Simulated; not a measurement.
# Zr3Si2: one candidate structure, part 2 of 3

Where does Zr3Si2 go from the start given, tetradymite type (R-3m, No. 166)?

DFT PBE, scalar-relativistic, plane waves, PAW. Earlier steps stand in the parts before.

**3. Rough relaxation on the coarse mesh**

Changes to input.yaml since step 2:

```diff
@@ -24 +24,6 @@
   eigenvalues: true
+relax:
+  adjacent_minimum: "off"
+  f_tol: 0.04
+  max_steps: 70
+  cell: { stress_tol: 0.4 }
```

Launch:

```
$ dft run input.yaml --threads 1 --pin off --max-ram 2560MiB --backend cpu --events-out ev --progress --plain --runs-dir out
```

The program printed:

```text
Warning: RAYON_NUM_THREADS=1 ignored (pool sized by the plan → 1); use --threads N
basis.fft_grid_basis auto: the FFT boxes are laid along the combinations [[1, 0, -1], [0, 1, -1], [0, 0, 1]] of the cell's own vectors, 3.610, 3.610 and 8.623 Å long. The dense box has 25×25×60 points. Along the cell's own vectors, as sized, it would have 60×60×60, 5.76 times as many. Of the 12 symmetry operations that the crystal satisfies within crystal.symmetry.tolerance (time reversal apart; of a slab, those that keep its plane) the dense box along the cell's own vectors carries 12, and the one as laid loses 8 of those. basis.fft_grid_basis: typed keeps the cell's own vectors: state it where this run's energies or levels are differenced outside the engine with another run's, or held beside a run that keeps those vectors.
Engine: dft, x86_64-unknown-linux-gnu
Pseudopotentials: kind: paw
Pseudopotential: Zr, paw, valence charge 12, recommended cutoff 420 eV (normal), Zr.paw
Pseudopotential: Si, paw, valence charge 4, recommended cutoff 420 eV (normal), Si.paw
Functional definition: PBE
  parameter kappa = 0.804
  parameter beta = 0.06672455060314922
  exchange = pbe_x(kappa = kappa, mu = beta*pi^2/3)
  correlation = pbe_c(beta = beta)
Crystal: 5 atoms, lattice volume = 94.437 Å³
Basis set: ecut = 420 eV, 1827 PW (Γ), FFT grids on a1−a3, a2−a3, a3, exchange–correlation on 50×50×120 points (8 copies of the dense FFT grid, shifted against one another)
Bands: 27, of which v1, the nominal top of the filled ones, is band 22 counted from 1 (21 counted from 0)
Symmetry: 12 space group operations
Space group: R-3m (ITA 166), of the structure as read, at distance tolerance 4.6e-5 Å
k-points: 32 of 216
Non-local potential: Zr, projectors of the file, l = 0: 3, l = 1: 2, l = 2: 2, l = 3: 2
Non-local potential: Si, projectors of the file, l = 0: 2, l = 1: 2, l = 2: 2
PAW form: soft (Blöchl's): semilocal exchange-correlation on the pseudo side does not see the compensation charge
PAW one-centre angular grid: Zr, 590 points (default); XC on 64 Gauss nodes
PAW one-centre angular grid: Si, 110 points (default); XC on 64 Gauss nodes
Initial density: superposition of atomic densities (neutral atoms: chi_scale 0, normalization atom), corrected by the library's trained network
Initial wavefunctions: pseudopotential atomic-orbital guess
Functional: x = pbe(κ = 0.804, μ = 0.2195149727645171), c = pbe(β = 0.06672455060314922)
SCF iter   1: F=—  HF=-13824.801246 eV  |F-HF|=—  |Δ(HF+E_count)|=         —  Δρ=4.62e-3  dr2=4.89e-2  ethr=1.77e-3  ⟨swp⟩=5.2  Hψ=3803  notcnv=0
preconditioner: auto → Kerker (q_TF=auto, 2.402 Å⁻¹)  [metal: Δε(μ)=0.039 eV  Ē_g=4.788 eV  σ=0.100 eV  W_gap=0.21  n_scr=30 (ndim 8)  ℏωp=17.1 eV  f_vac=0.000  D(μ)=4.55/eV (n_scr^D=42)]
SCF iter   2: F=—  HF=-13824.796037 eV  |F-HF|=—  |Δ(HF+E_count)|=   5.21e-3  Δρ=2.25e-3  dr2=4.92e-3  ethr=1.11e-4  ⟨swp⟩=1.0  Hψ=1121  notcnv=0
SCF iter   3: F=—  HF=-13824.795315 eV  |F-HF|=—  |Δ(HF+E_count)|=   7.23e-4  Δρ=7.98e-4  dr2=6.63e-4  ethr=1.12e-5  ⟨swp⟩=2.4  Hψ=1254  notcnv=0
SCF iter   4: F=—  HF=-13824.795209 eV  |F-HF|=—  |Δ(HF+E_count)|=   1.06e-4  Δρ=1.44e-4  dr2=3.16e-5  ethr=1.51e-6  ⟨swp⟩=2.4  Hψ=1231  notcnv=0
SCF iter   5: F=—  HF=-13824.795183 eV  |F-HF|=—  |Δ(HF+E_count)|=   2.61e-5  Δρ=3.15e-5  dr2=2.50e-6  ethr=7.17e-8  ⟨swp⟩=2.0  Hψ=1271  notcnv=0
SCF iter   6: F=-13824.795182 eV  HF=-13824.795182 eV  |F-HF|=4.43e-8  |Δ(HF+E_count)|=   3.12e-7  Δρ=7.96e-6  dr2=9.99e-8  ethr=2.27e-10  ⟨swp⟩=5.3  Hψ=3712  notcnv=0
SCF 1 converged in 6 iterations: F = -13824.795182 eV  dr2 = 9.99e-8
relax step   1: F+E_penalty+E_count = -13824.79518241 eV  Δ(F+E_penalty+E_count) = +0.000e0 eV  max|allowed force component| = 1.083e0 eV/Å  Δτ_max = 0.0000 Å  P = +11.769 GPa  Ω = 94.437 Å³  (6 SCF iters, dr2 threshold 1.00e-7 eV, accepted)
Crystal: 5 atoms, lattice volume = 108.291 Å³
Basis set: ecut = 420 eV, 2123 PW (Γ), FFT grids on a1−a3, a2−a3, a3, exchange–correlation on 50×50×120 points (8 copies of the dense FFT grid, shifted against one another)
Initial density: handed on by an earlier stage of this run
Initial wavefunctions: those handed on with the density
SCF iter   1: F=—  HF=-13825.730188 eV  |F-HF|=—  |Δ(HF+E_count)|=         —  Δρ=2.51e-2  dr2=6.29e0  ethr=3.10e-3  ⟨swp⟩=8.9  Hψ=4185  notcnv=0
preconditioner: auto → Kerker (q_TF=auto, 2.348 Å⁻¹)  [metal: Δε(μ)=0.018 eV  Ē_g=4.598 eV  σ=0.100 eV  W_gap=0.10  n_scr=30 (ndim 8)  ℏωp=16.0 eV  f_vac=0.000  D(μ)=4.27/eV (n_scr^D=36)]
SCF iter   2: F=—  HF=-13825.322938 eV  |F-HF|=—  |Δ(HF+E_count)|=   4.07e-1  Δρ=9.75e-3  dr2=7.01e-1  ethr=3.10e-3  ⟨swp⟩=2.8  Hψ=1322  notcnv=0  defer=4
SCF iter   3: F=—  HF=-13825.260861 eV  |F-HF|=—  |Δ(HF+E_count)|=   6.21e-2  Δρ=3.78e-3  dr2=9.44e-2  ethr=1.59e-3  ⟨swp⟩=1.3  Hψ=889  notcnv=0  defer=4
SCF iter   4: F=—  HF=-13825.248580 eV  |F-HF|=—  |Δ(HF+E_count)|=   1.23e-2  Δρ=9.09e-4  dr2=2.75e-3  ethr=2.15e-4  ⟨swp⟩=2.1  Hψ=1106  notcnv=0  defer=2
SCF iter   5: F=—  HF=-13825.248134 eV  |F-HF|=—  |Δ(HF+E_count)|=   4.46e-4  Δρ=2.69e-4  dr2=2.00e-4  ethr=6.24e-6  ⟨swp⟩=2.0  Hψ=1123  notcnv=0  defer=2
SCF iter   6: F=—  HF=-13825.248124 eV  |F-HF|=—  |Δ(HF+E_count)|=   9.71e-6  Δρ=6.23e-5  dr2=7.32e-6  ethr=4.55e-7  ⟨swp⟩=2.0  Hψ=1142  notcnv=0  defer=2
SCF iter   7: F=-13825.248124 eV  HF=-13825.248124 eV  |F-HF|=3.57e-8  |Δ(HF+E_count)|=   3.64e-8  Δρ=1.24e-5  dr2=2.33e-7  ethr=1.14e-9  ⟨swp⟩=7.2  Hψ=4035  notcnv=0
SCF 2 converged in 7 iterations: F = -13825.248124 eV  dr2 = 2.33e-7
relax step   2: F+E_penalty+E_count = -13825.24812431 eV  Δ(F+E_penalty+E_count) = -4.529e-1 eV  max|allowed force component| = 4.205e-1 eV/Å  Δτ_max = 0.1738 Å  P = -1.574 GPa  Ω = 108.291 Å³  energy of the carried Pulay correction = -1.960e-3 eV  (7 SCF iters, dr2 threshold 5.00e-7 eV, accepted)
Crystal: 5 atoms, lattice volume = 106.280 Å³
Basis set: ecut = 420 eV, 2099 PW (Γ), FFT grids on a1−a3, a2−a3, a3, exchange–correlation on 50×50×120 points (8 copies of the dense FFT grid, shifted against one another)
iter 1 solved again at ethr=3.59e-4 eV; its pass at ethr=3.10e-3 eV (dr2=1.58e-1 eV) is discarded
SCF iter   1: F=—  HF=-13825.292509 eV  |F-HF|=—  |Δ(HF+E_count)|=         —  Δρ=4.50e-3  dr2=1.63e-1  ethr=3.59e-4  ⟨swp⟩=1.0  Hψ=4756  notcnv=0
preconditioner: auto → Kerker (q_TF=auto, 2.355 Å⁻¹)  [metal: Δε(μ)=0.017 eV  Ē_g=4.424 eV  σ=0.100 eV  W_gap=0.10  n_scr=30 (ndim 8)  ℏωp=16.1 eV  f_vac=0.000  D(μ)=3.97/eV (n_scr^D=36)]
SCF iter   2: F=—  HF=-13825.281585 eV  |F-HF|=—  |Δ(HF+E_count)|=   1.09e-2  Δρ=1.83e-3  dr2=1.89e-2  ethr=3.59e-4  ⟨swp⟩=1.2  Hψ=869  notcnv=0
SCF iter   3: F=—  HF=-13825.279952 eV  |F-HF|=—  |Δ(HF+E_count)|=   1.63e-3  Δρ=6.00e-4  dr2=1.71e-3  ethr=4.29e-5  ⟨swp⟩=1.5  Hψ=889  notcnv=0
SCF iter   4: F=—  HF=-13825.279726 eV  |F-HF|=—  |Δ(HF+E_count)|=   2.26e-4  Δρ=1.35e-4  dr2=8.07e-5  ethr=3.90e-6  ⟨swp⟩=2.1  Hψ=1043  notcnv=0
SCF iter   5: F=—  HF=-13825.279719 eV  |F-HF|=—  |Δ(HF+E_count)|=   6.53e-6  Δρ=3.36e-5  dr2=2.19e-6  ethr=1.83e-7  ⟨swp⟩=2.1  Hψ=1052  notcnv=0
SCF iter   6: F=-13825.279719 eV  HF=-13825.279719 eV  |F-HF|=1.07e-8  |Δ(HF+E_count)|=   3.51e-7  Δρ=8.02e-6  dr2=7.72e-8  ethr=1.14e-9  ⟨swp⟩=6.3  Hψ=3570  notcnv=0
SCF 3 converged in 6 iterations: F = -13825.279719 eV  dr2 = 7.72e-8
relax step   3: F+E_penalty+E_count = -13825.27971906 eV  Δ(F+E_penalty+E_count) = -3.159e-2 eV  max|allowed force component| = 2.881e-1 eV/Å  Δτ_max = 0.0406 Å  P = -0.499 GPa  Ω = 106.280 Å³  energy of the carried Pulay correction = -1.693e-3 eV  (6 SCF iters, dr2 threshold 5.00e-7 eV, accepted)
Crystal: 5 atoms, lattice volume = 105.066 Å³
Basis set: ecut = 420 eV, 2063 PW (Γ), FFT grids on a1−a3, a2−a3, a3, exchange–correlation on 50×50×120 points (8 copies of the dense FFT grid, shifted against one another)
iter 1 solved again at ethr=1.65e-4 eV; its pass at ethr=3.10e-3 eV (dr2=7.27e-2 eV) is discarded
SCF iter   1: F=—  HF=-13825.295728 eV  |F-HF|=—  |Δ(HF+E_count)|=         —  Δρ=3.19e-3  dr2=7.49e-2  ethr=1.65e-4  ⟨swp⟩=1.0  Hψ=4793  notcnv=0
preconditioner: auto → Kerker (q_TF=auto, 2.360 Å⁻¹)  [metal: Δε(μ)=0.059 eV  Ē_g=4.455 eV  σ=0.100 eV  W_gap=0.30  n_scr=30 (ndim 8)  ℏωp=16.2 eV  f_vac=0.000  D(μ)=3.72/eV (n_scr^D=30)]
SCF iter   2: F=—  HF=-13825.290367 eV  |F-HF|=—  |Δ(HF+E_count)|=   5.36e-3  Δρ=1.42e-3  dr2=1.07e-2  ethr=1.65e-4  ⟨swp⟩=1.1  Hψ=866  notcnv=0
SCF iter   3: F=—  HF=-13825.289189 eV  |F-HF|=—  |Δ(HF+E_count)|=   1.18e-3  Δρ=4.03e-4  dr2=1.03e-3  ethr=2.42e-5  ⟨swp⟩=1.6  Hψ=901  notcnv=0
SCF iter   4: F=—  HF=-13825.289055 eV  |F-HF|=—  |Δ(HF+E_count)|=   1.34e-4  Δρ=1.09e-4  dr2=4.58e-5  ethr=2.33e-6  ⟨swp⟩=2.0  Hψ=1015  notcnv=0
SCF iter   5: F=—  HF=-13825.289056 eV  |F-HF|=—  |Δ(HF+E_count)|=   6.30e-7  Δρ=2.92e-5  dr2=2.26e-6  ethr=1.04e-7  ⟨swp⟩=2.0  Hψ=1041  notcnv=0
SCF iter   6: F=-13825.289055 eV  HF=-13825.289055 eV  |F-HF|=2.84e-8  |Δ(HF+E_count)|=   3.51e-7  Δρ=6.74e-6  dr2=7.31e-8  ethr=1.14e-9  ⟨swp⟩=6.0  Hψ=3551  notcnv=0
SCF 4 converged in 6 iterations: F = -13825.289055 eV  dr2 = 7.31e-8
relax step   4: F+E_penalty+E_count = -13825.28905518 eV  Δ(F+E_penalty+E_count) = -9.336e-3 eV  max|allowed force component| = 1.683e-1 eV/Å  Δτ_max = 0.0298 Å  P = +0.120 GPa  Ω = 105.066 Å³  energy of the carried Pulay correction = -1.528e-3 eV  (6 SCF iters, dr2 threshold 5.00e-7 eV, accepted)
Crystal: 5 atoms, lattice volume = 105.360 Å³
Basis set: ecut = 420 eV, 2069 PW (Γ), FFT grids on a1−a3, a2−a3, a3, exchange–correlation on 50×50×120 points (8 copies of the dense FFT grid, shifted against one another)
iter 1 solved again at ethr=1.92e-5 eV; its pass at ethr=3.10e-3 eV (dr2=8.46e-3 eV) is discarded
SCF iter   1: F=—  HF=-13825.295029 eV  |F-HF|=—  |Δ(HF+E_count)|=         —  Δρ=1.63e-3  dr2=8.39e-3  ethr=1.92e-5  ⟨swp⟩=1.1  Hψ=4848  notcnv=0
preconditioner: auto → Kerker (q_TF=auto, 2.359 Å⁻¹)  [metal: Δε(μ)=0.026 eV  Ē_g=4.469 eV  σ=0.100 eV  W_gap=0.15  n_scr=30 (ndim 8)  ℏωp=16.2 eV  f_vac=0.000  D(μ)=3.87/eV (n_scr^D=36)]
SCF iter   2: F=—  HF=-13825.293930 eV  |F-HF|=—  |Δ(HF+E_count)|=   1.10e-3  Δρ=8.07e-4  dr2=1.55e-3  ethr=1.91e-5  ⟨swp⟩=1.7  Hψ=901  notcnv=0
SCF iter   3: F=—  HF=-13825.293627 eV  |F-HF|=—  |Δ(HF+E_count)|=   3.03e-4  Δρ=3.02e-4  dr2=2.40e-4  ethr=3.52e-6  ⟨swp⟩=2.2  Hψ=1043  notcnv=0
SCF iter   4: F=—  HF=-13825.293582 eV  |F-HF|=—  |Δ(HF+E_count)|=   4.54e-5  Δρ=4.95e-5  dr2=8.52e-6  ethr=5.45e-7  ⟨swp⟩=2.0  Hψ=1133  notcnv=0
SCF iter   5: F=-13825.293580 eV  HF=-13825.293580 eV  |F-HF|=1.66e-7  |Δ(HF+E_count)|=   1.19e-6  Δρ=1.27e-5  dr2=3.39e-7  ethr=1.14e-9  ⟨swp⟩=4.8  Hψ=4090  notcnv=0
SCF 5 converged in 5 iterations: F = -13825.293580 eV  dr2 = 3.39e-7
relax step   5: F+E_penalty+E_count = -13825.29358020 eV  Δ(F+E_penalty+E_count) = -4.525e-3 eV  max|allowed force component| = 3.997e-2 eV/Å  Δτ_max = 0.0153 Å  P = -0.174 GPa  Ω = 105.360 Å³  energy of the carried Pulay correction = -1.568e-3 eV  (5 SCF iters, dr2 threshold 5.00e-7 eV, accepted)
Basis set: ecut = 420 eV, 2069 PW (Γ), FFT grids on a1−a3, a2−a3, a3, exchange–correlation on 54×54×120 points (8 copies of the dense FFT grid, shifted against one another)
Initial wavefunctions: pseudopotential atomic-orbital guess (no wavefunctions were taken with the density)
iter 1 solved again at ethr=1.74e-7 eV; its pass at ethr=3.10e-3 eV (dr2=7.66e-5 eV) is discarded
SCF iter   1: F=—  HF=-13825.295791 eV  |F-HF|=—  |Δ(HF+E_count)|=         —  Δρ=1.32e-4  dr2=2.29e-6  ethr=1.74e-7  ⟨swp⟩=3.0  Hψ=5960  notcnv=0
preconditioner: auto → Kerker (q_TF=auto, 2.359 Å⁻¹)  [metal: Δε(μ)=0.028 eV  Ē_g=4.472 eV  σ=0.100 eV  W_gap=0.16  n_scr=30 (ndim 8)  ℏωp=16.2 eV  f_vac=0.000  D(μ)=3.82/eV (n_scr^D=30)]
SCF iter   2: F=—  HF=-13825.295812 eV  |F-HF|=—  |Δ(HF+E_count)|=   2.11e-5  Δρ=6.97e-5  dr2=6.63e-7  ethr=5.19e-9  ⟨swp⟩=1.9  Hψ=1340  notcnv=0
SCF iter   3: F=—  HF=-13825.295817 eV  |F-HF|=—  |Δ(HF+E_count)|=   5.04e-6  Δρ=3.48e-6  dr2=2.38e-8  ethr=1.51e-9  ⟨swp⟩=3.0  Hψ=1754  notcnv=0
SCF iter   4: F=-13825.295817 eV  HF=-13825.295817 eV  |F-HF|=1.48e-9  |Δ(HF+E_count)|=   2.16e-9  Δρ=1.18e-6  dr2=3.03e-9  ethr=7.27e-12  ⟨swp⟩=4.7  Hψ=3011  notcnv=0
SCF 6 converged in 4 iterations: F = -13825.295817 eV  dr2 = 3.03e-9
relax step   6: F+E_penalty+E_count = -13825.29581734 eV  Δ(F+E_penalty+E_count) = -2.237e-3 eV  max|allowed force component| = 4.002e-2 eV/Å  Δτ_max = 0.0000 Å  P = -0.152 GPa  Ω = 105.360 Å³  stress off target by 2.86e-1 GPa  SCF on the basis re-selected at this cell (its energy is not comparable with the rows above)  (4 SCF iters)
basis re-selected at this cell: Δ(F+E_penalty+E_count) = -2.237e-3 eV, ΔP = +0.021 GPa vs the last step (what re-selecting the basis moved, of the pressure what is left beyond the Pulay correction that the steps carried, after the strain that the cell walked since its last selection, with what the two solves' SCF thresholds leave and, on support functions, any second-order correction that the steps lacked; it is no measure of the basis error at this ecutwfc). The dense FFT grid was sized anew with the basis: this SCF ran on 27×27×60 points, the steps before it on 25×25×60, so part of this shift can come from that change (see relax.cell in the input reference). This SCF's stress stands 2.86e-1 GPa from its target on what of the cell is left free (relax.cell.stress_tol is 4.00e-1 GPa) and its largest allowed force component is 4.00e-2 eV/Å (relax.f_tol is 4.00e-2 eV/Å): not within both, so this SCF does not close the relaxation
iter 1 solved again at ethr=2.03e-5 eV; its pass at ethr=3.10e-3 eV (dr2=8.94e-3 eV) is discarded
SCF iter   1: F=—  HF=-13825.296867 eV  |F-HF|=—  |Δ(HF+E_count)|=         —  Δρ=9.84e-4  dr2=8.98e-3  ethr=2.03e-5  ⟨swp⟩=1.0  Hψ=3971  notcnv=0
preconditioner: auto → Kerker (q_TF=auto, 2.359 Å⁻¹)  [metal: Δε(μ)=0.022 eV  Ē_g=4.480 eV  σ=0.100 eV  W_gap=0.12  n_scr=30 (ndim 8)  ℏωp=16.2 eV  f_vac=0.000  D(μ)=3.72/eV (n_scr^D=30)]
SCF iter   2: F=—  HF=-13825.296274 eV  |F-HF|=—  |Δ(HF+E_count)|=   5.93e-4  Δρ=3.54e-4  dr2=9.05e-4  ethr=2.03e-5  ⟨swp⟩=1.2  Hψ=871  notcnv=0
SCF iter   3: F=—  HF=-13825.296203 eV  |F-HF|=—  |Δ(HF+E_count)|=   7.08e-5  Δρ=1.29e-4  dr2=7.99e-5  ethr=2.06e-6  ⟨swp⟩=1.5  Hψ=883  notcnv=0
SCF iter   4: F=—  HF=-13825.296201 eV  |F-HF|=—  |Δ(HF+E_count)|=   2.19e-6  Δρ=2.72e-5  dr2=3.50e-6  ethr=1.82e-7  ⟨swp⟩=2.2  Hψ=1040  notcnv=0
SCF iter   5: F=—  HF=-13825.296200 eV  |F-HF|=—  |Δ(HF+E_count)|=   4.37e-7  Δρ=8.22e-6  dr2=1.51e-7  ethr=7.95e-9  ⟨swp⟩=2.0  Hψ=1008  notcnv=0
SCF iter   6: F=-13825.296200 eV  HF=-13825.296200 eV  |F-HF|=4.01e-9  |Δ(HF+E_count)|=   2.12e-8  Δρ=2.09e-6  dr2=8.41e-9  ethr=2.28e-10  ⟨swp⟩=5.8  Hψ=3427  notcnv=0
SCF 7 converged in 6 iterations: F = -13825.296200 eV  dr2 = 8.41e-9
relax step   7: F+E_penalty+E_count = -13825.29620032 eV  Δ(F+E_penalty+E_count) = -3.830e-4 eV  max|allowed force component| = 8.688e-3 eV/Å  Δτ_max = 0.0070 Å  P = -0.040 GPa  Ω = 105.360 Å³  (6 SCF iters, dr2 threshold 1.00e-7 eV, accepted)
iter 1 solved again at ethr=1.76e-7 eV; its pass at ethr=3.10e-3 eV (dr2=7.72e-5 eV) is discarded
SCF iter   1: F=—  HF=-13825.296194 eV  |F-HF|=—  |Δ(HF+E_count)|=         —  Δρ=2.24e-6  dr2=1.08e-8  ethr=1.76e-7  ⟨swp⟩=3.1  Hψ=5944  notcnv=0
eigensolver tolerance schedule: the retry pair's looser diagonalisation over-reported the residual by 7160.40 of it (diagonalisation noise at 0.68 of the residual, at the tolerance the schedule requests for it); recorded, not acted on — ethr = c·dr2/N_el stays at c = 1.0e-1
preconditioner: auto → Kerker (q_TF=auto, 2.359 Å⁻¹)  [metal: Δε(μ)=0.025 eV  Ē_g=4.474 eV  σ=0.100 eV  W_gap=0.14  n_scr=30 (ndim 8)  ℏωp=16.2 eV  f_vac=0.000  D(μ)=3.79/eV (n_scr^D=30)]
SCF iter   2: F=—  HF=-13825.296200 eV  |F-HF|=—  |Δ(HF+E_count)|=   5.96e-6  Δρ=1.36e-6  dr2=2.23e-9  ethr=7.27e-12  ⟨swp⟩=4.5  Hψ=4419  notcnv=0
SCF iter   3: F=-13825.296200 eV  HF=-13825.296200 eV  |F-HF|=1.15e-10  |Δ(HF+E_count)|=  9.09e-12  Δρ=6.76e-7  dr2=6.70e-10  ethr=5.06e-12  ⟨swp⟩=2.0  Hψ=2547  notcnv=0
SCF 8 converged in 3 iterations: F = -13825.296200 eV  dr2 = 6.70e-10
relax step   8: F+E_penalty+E_count = -13825.29620032 eV  Δ(F+E_penalty+E_count) = -3.623e-9 eV  max|allowed force component| = 8.659e-3 eV/Å  Δτ_max = 0.0000 Å  P = -0.040 GPa  Ω = 105.360 Å³  stress off target by 1.56e-1 GPa  SCF on the basis re-selected at this cell (its energy is not comparable with the rows above)  (3 SCF iters)
basis re-selected at this cell: Δ(F+E_penalty+E_count) = -3.623e-9 eV, ΔP = -0.000 GPa vs the last step (what re-selecting the basis moved, of the pressure what is left beyond the Pulay correction that the steps carried, after the strain that the cell walked since its last selection, with what the two solves' SCF thresholds leave and, on support functions, any second-order correction that the steps lacked; it is no measure of the basis error at this ecutwfc). This SCF's stress stands 1.56e-1 GPa from its target on what of the cell is left free (relax.cell.stress_tol is 4.00e-1 GPa) and its largest allowed force component is 8.66e-3 eV/Å (relax.f_tol is 4.00e-2 eV/Å): within both
SCF converged after 3 iterations
Free energy (F): -13825.296200 eV
Harris-Foulkes:  -13825.296200 eV  (|F-HF|=1.15e-10)
Internal energy: -13825.277240 eV  (E = F + TS)
E sigma→0 (E₀):  -13825.286720 eV
Entropy (-TS):   -0.018960 eV (-3.792 meV/atom)
Fermi energy:    11.276256 eV
--- Per-component energies (eV) ---
  E_band       = -327.976877
  E_kinetic    = 1078.799580
  E_local      = -2185.855970  (includes V_loc(G=0)·N_el)
  E_nonlocal   = 293.421854
  E_hartree    = 699.361609
  E_xc         = -596.217752
  E_vxc        = -667.337610  (∫ρ·V_xc dr)
  E_paw        = -9887.495067  (= ΣΔE_a)
  E_vpaw       = -245.727955  (= ΣTr[D̂ρ^β])
  E_aug_tail   = 0.000082  (compensation charges beyond the density's cutoff)
  E_ewald      = -3227.291576
  E_smearing   = -0.018960  (= −TS)
  E_closure    = 0.000000  (closes the sum)
  Σ components = -13825.296200   (vs F -13825.296200, Δ=0.00e0)
--- Forces (eV/Å), atoms counted from 1 ---
  atom   1  Zr    -0.00000000     0.00000000     0.00000000
  atom   2  Zr     0.00000000     0.00000000    -0.00865887
  atom   3  Zr     0.00000000    -0.00000000     0.00865887
  atom   4  Si    -0.00000000    -0.00000000     0.00492257
  atom   5  Si    -0.00000000     0.00000000    -0.00492257
  max |Σ_I F_I| component: 4.63e-18 eV/Å
--- Stress (GPa, compression-positive) ---
        0.018477       0.000000       0.000000
        0.000000       0.018477       0.000000
        0.000000       0.000000      -0.155850
  P = ⅓ Tr σ = -0.0396 GPa (-0.396 kbar)
--- Band table (eV; the first three rows and the last of 32) ---
  k-point 0: bands = ["-37.2697", "-37.2164", "-37.1371", "-15.4819", "-15.3129", "-15.2406", "-15.2406", "-15.1612", "-15.1612", "-15.1186", "-15.1186", "-15.1149", "2.4061", "3.8958", "6.8186", "9.3270", "9.9144", "9.9144", "10.7110", "11.1868", "11.1868", "11.9963", "11.9963", "12.2589", "12.2589", "12.4655", "12.9854"]
  k-point 1: bands = ["-37.2632", "-37.2163", "-37.1336", "-15.4689", "-15.3478", "-15.2573", "-15.2444", "-15.1979", "-15.1701", "-15.1680", "-15.1282", "-15.1188", "2.8058", "4.0130", "7.3305", "9.1679", "9.7861", "9.8808", "10.1220", "10.6093", "10.8323", "11.2194", "11.7326", "12.1925", "12.5146", "12.8307", "13.5694"]
  k-point 2: bands = ["-37.2483", "-37.2177", "-37.1267", "-15.4549", "-15.4325", "-15.2885", "-15.2840", "-15.2415", "-15.2194", "-15.1850", "-15.1465", "-15.1458", "3.7745", "4.2702", "8.1052", "8.4772", "8.8153", "9.6239", "10.0093", "10.1947", "10.7593", "10.7917", "11.6498", "12.7589", "12.9055", "13.5835", "13.7574"]
  k-point 31: bands = ["-37.2694", "-37.2170", "-37.1369", "-15.5101", "-15.2414", "-15.2414", "-15.2291", "-15.1706", "-15.1588", "-15.1588", "-15.1202", "-15.1202", "2.5499", "3.5841", "7.4175", "8.6575", "10.0521", "10.0521", "10.8071", "10.8071", "11.0320", "11.7419", "11.7419", "12.2668", "12.8975", "12.8975", "13.3840"]
--- Relaxed structure (6 steps of the walk, 6 accepted, 2 SCFs on fresh bases) ---
  F+E_penalty+E_count = -13825.29620032 eV   max|allowed force component| = 8.659e-3 eV/Å   (the final SCF, on the basis selected at the relaxed cell)
  cell:  # Å, volume = 105.3598 Å³
    - [1.8715925549599135, 1.0805644654021094, 8.682841142593572]
    - [-1.8715925549599135, 1.0805644654021094, 8.682841142593572]
    - [-3.5429358448619093e-34, -2.1611289308561052, 8.682841142587115]
  atoms:
    - { symbol: Zr, position: [-1.2439401739466355e-19, -1.243940173946635e-19, -1.2439401739788647e-19] }
    - { symbol: Zr, position: [0.2138475899692979, 0.2138475899692979, 0.21384758996929784] }
    - { symbol: Zr, position: [0.7861524100307024, 0.7861524100307024, 0.7861524100307021] }
    - { symbol: Si, position: [0.3946015563981693, 0.3946015563981693, 0.39460155639816924] }
    - { symbol: Si, position: [0.6053984436018308, 0.6053984436018308, 0.6053984436018307] }
```

Run time: 20 s. Hardware: 1 thread of Intel Xeon 6975P-C (Granite Rapids), shared host; peak memory 0.46 GiB.

Relaxation path:

| step | energy from step 1 (eV/cell) | largest force component (eV/Å) | pressure (GPa) | volume (Å³) |
| --- | --- | --- | --- | --- |
| 1 | 0.0000 | 1.0830 | 11.77 | 94.44 |
| 2 | -0.4529 | 0.4205 | -1.57 | 108.29 |
| 3 | -0.4845 | 0.2881 | -0.50 | 106.28 |
| 4 | -0.4939 | 0.1683 | 0.12 | 105.07 |
| 5 | -0.4984 | 0.0400 | -0.17 | 105.36 |
| 6 | -0.5006 | 0.0400 | -0.15 | 105.36 |
| 7 | -0.5010 | 0.0087 | -0.04 | 105.36 |
| 8 | -0.5010 | 0.0087 | -0.04 | 105.36 |

Step 1 is the start. Steps 6, 8 each repeat the geometry before them on a plane-wave basis chosen anew, so the energy can jump there without any move.

Lengths and angles in the start's conventional setting:

|  | before | after | change |
| --- | --- | --- | --- |
| a (Å) | 3.610 | 3.743 | +3.7 % |
| b (Å) | 3.610 | 3.743 | +3.7 % |
| c (Å) | 25.102 | 26.049 | +3.8 % |
| volume (Å³/atom) | 18.89 | 21.07 | +11.6 % |
| shortest distance (Å) | 2.530 | 2.640 | +4.3 % |
| space group (0.01 Å) | R-3m | R-3m | same |

The run keeps the 12 symmetry operations of the start, so it could not have lowered the symmetry.

(Continued in part 3 of 3.)
